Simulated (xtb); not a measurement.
# CH4SiZn at GFN1-xTB (GBSA ch2cl2, surface grid tight)

We compute a geometry optimisation of CH4SiZn. 

The calculation is run with xtb 6.7.1.

3 further runs of the same task are left out: 3 set aside as unsound or not needed.

### Step 1. The structure to begin with

CH4SiZn: 7 atoms, total charge 0, spin state singlet. Geometry: optimised at GFN1-xTB. The run starts from this shape.

Bond lengths: C1–Si2 1.738 Å, Si2–Zn3 2.492 Å, C1–H4 1.089 Å, C1–H5 1.089 Å, Si2–H6 1.457 Å, Si2–H7 1.457 Å. Angles: C1–Si2–Zn3 117.6°, C1–Si2–H6 119.0°, C1–Si2–H7 119.0°, Zn3–Si2–H6 91.3°, Zn3–Si2–H7 91.3°, Si2–C1–H4 124.6°, Si2–C1–H5 124.6°, H6–Si2–H7 111.9°, H4–C1–H5 110.0°.

### Step 2. A structure relaxation at GFN1-xTB (GBSA ch2cl2, surface grid tight)

detailed.inp

```
$chrg 0
$spin 0
$gbsa
   gbsagrid=tight
$end
```

coord

```
$coord
     -1.757010658893      0.199233825319     -1.431108491440  c
      0.791096047552      0.522320300847      0.614652319296  si
      2.703158734971     -3.413506785218      2.352822408727  zn
     -1.596062684859     -0.136646096072     -3.455080759960  h
     -3.715749581590     -0.009240760749     -0.835277844346  h
      0.353794525052      1.505053474697      3.148982922293  h
      3.220830309551      1.332748246654     -0.394990554569  h
$end
```

On the command line:

```bash
$ xtb coord --gfn1 --opt --gbsa ch2cl2 -I detailed.inp > coord.out 2> xtb.err
```

Standard output:

```text
* xtb version 6.7.1
[...]
[WARNING] Please study the warnings concerning your input carefully
-1- prog_main_parseArguments: The use of '--gfn1' is discouraged, please use '--gfn 1' next time
########################################################################
[...]
      * Solvation model:               GBSA
        Solvent                        ch2cl2
[...]
        Solvent mass                       8.4930E+01 g/mol
[...]
          :  # basis functions                  26          :
[...]
          :  # electrons                        14          :
[...]
          :  Hamiltonian                  GFN1-xTB          :
[...]
          :  net charge                          0          :
          :  unpaired electrons                  0          :
[...]
   *** convergence criteria satisfied after 9 iterations ***
[...]
   *** GEOMETRY OPTIMIZATION CONVERGED AFTER 3 ITERATIONS ***
[...]
   *** convergence criteria satisfied after 3 iterations ***
[...]
         ::                     SUMMARY                     ::
         :::::::::::::::::::::::::::::::::::::::::::::::::::::
         :: total energy              -6.911844489274 Eh    ::
         :: total w/o Gsasa/hb        -6.903875264122 Eh    ::
         :: gradient norm              0.000563141808 Eh/a0 ::
         :: HOMO-LUMO gap              3.372780926774 eV    ::
         ::.................................................::
         :: SCC energy                -6.995636188461 Eh    ::
         :: -> electrostatic           0.009905885750 Eh    ::
         :: -> Gsolv                  -0.011558376851 Eh    ::
         ::    -> Gelec               -0.003589151699 Eh    ::
         ::    -> Gsasa               -0.011515101782 Eh    ::
         ::    -> Ghb                  0.000000000000 Eh    ::
         ::    -> Gshift               0.003545876630 Eh    ::
         :: repulsion energy           0.086038517071 Eh    ::
         :: dispersion energy         -0.002246817883 Eh    ::
         :: halogen bond corr.         0.000000000000 Eh    ::
[...]
         7        2.0000           -0.3691399             -10.0448 (HOMO)
         8                         -0.2451925              -6.6720 (LUMO)
[...]
     #   Z sym  total        # sym  WBO       # sym  WBO       # sym  WBO
 ---------------------------------------------------------------------------
     1   6 c    3.861 --     2 si   1.800     5 h    0.926     4 h    0.926
                             3 zn   0.151
     2  14 si   4.397 --     1 c    1.800     6 h    0.869     7 h    0.869
                             3 zn   0.730
     3  30 zn   1.022 --     2 si   0.730     1 c    0.151
     4   1 h    0.998 --     1 c    0.926
     5   1 h    0.998 --     1 c    0.926
     6   1 h    0.993 --     2 si   0.869
     7   1 h    0.993 --     2 si   0.869
 ---------------------------------------------------------------------------
[...]
          | TOTAL ENERGY               -6.911844489274 Eh   |
          | GRADIENT NORM               0.000563141808 Eh/α |
          | HOMO-LUMO GAP               3.372780926774 eV   |
           -------------------------------------------------
[...]
```

Standard error:

```text
normal termination of xtb
```

Run time: 0.082 s. Hardware: 1 thread of Intel Xeon at 2.70GHz, shared host.

The path in brief:

| step | energy from the first frame kept (eV) |
| --- | --- |
| 0 | 0.0000 |
| 1 | -0.0018 |
| 2 | -0.0019 |

After the run. Bond lengths: C1–Si2 1.743 Å, Si2–Zn3 2.468 Å, C1–H4 1.090 Å, C1–H5 1.090 Å, Si2–H6 1.456 Å, Si2–H7 1.456 Å. Angles: C1–Si2–Zn3 118.3°, C1–Si2–H6 118.3°, C1–Si2–H7 118.3°, Zn3–Si2–H6 92.3°, Zn3–Si2–H7 92.2°, Si2–C1–H4 124.5°, Si2–C1–H5 124.5°, H6–Si2–H7 111.8°, H4–C1–H5 109.9°.

### Step 3. What came out

At GFN1-xTB (GBSA ch2cl2, surface grid tight):

```
                  quantity         value
   total energy at the end   -6.91184 Eh
             dipole moment        5.20 D
               HOMO energy     -10.04 eV
               LUMO energy      -6.67 eV
             HOMO–LUMO gap       3.37 eV
         dispersion energy  -5.90 kJ/mol
solvent term in the energy  -30.3 kJ/mol
```

What this shows: At the final geometry: Bond lengths: C1–Si2 1.743 Å, Si2–Zn3 2.468 Å, C1–H4 1.090 Å, C1–H5 1.090 Å, Si2–H6 1.456 Å, Si2–H7 1.456 Å. Angles: C1–Si2–Zn3 118.3°, C1–Si2–H6 118.3°, C1–Si2–H7 118.3°, Zn3–Si2–H6 92.3°, Zn3–Si2–H7 92.2°, Si2–C1–H4 124.5°, Si2–C1–H5 124.5°, H6–Si2–H7 111.8°, H4–C1–H5 109.9°. The optimisation took 3 steps and changed the energy by -0.002 eV.
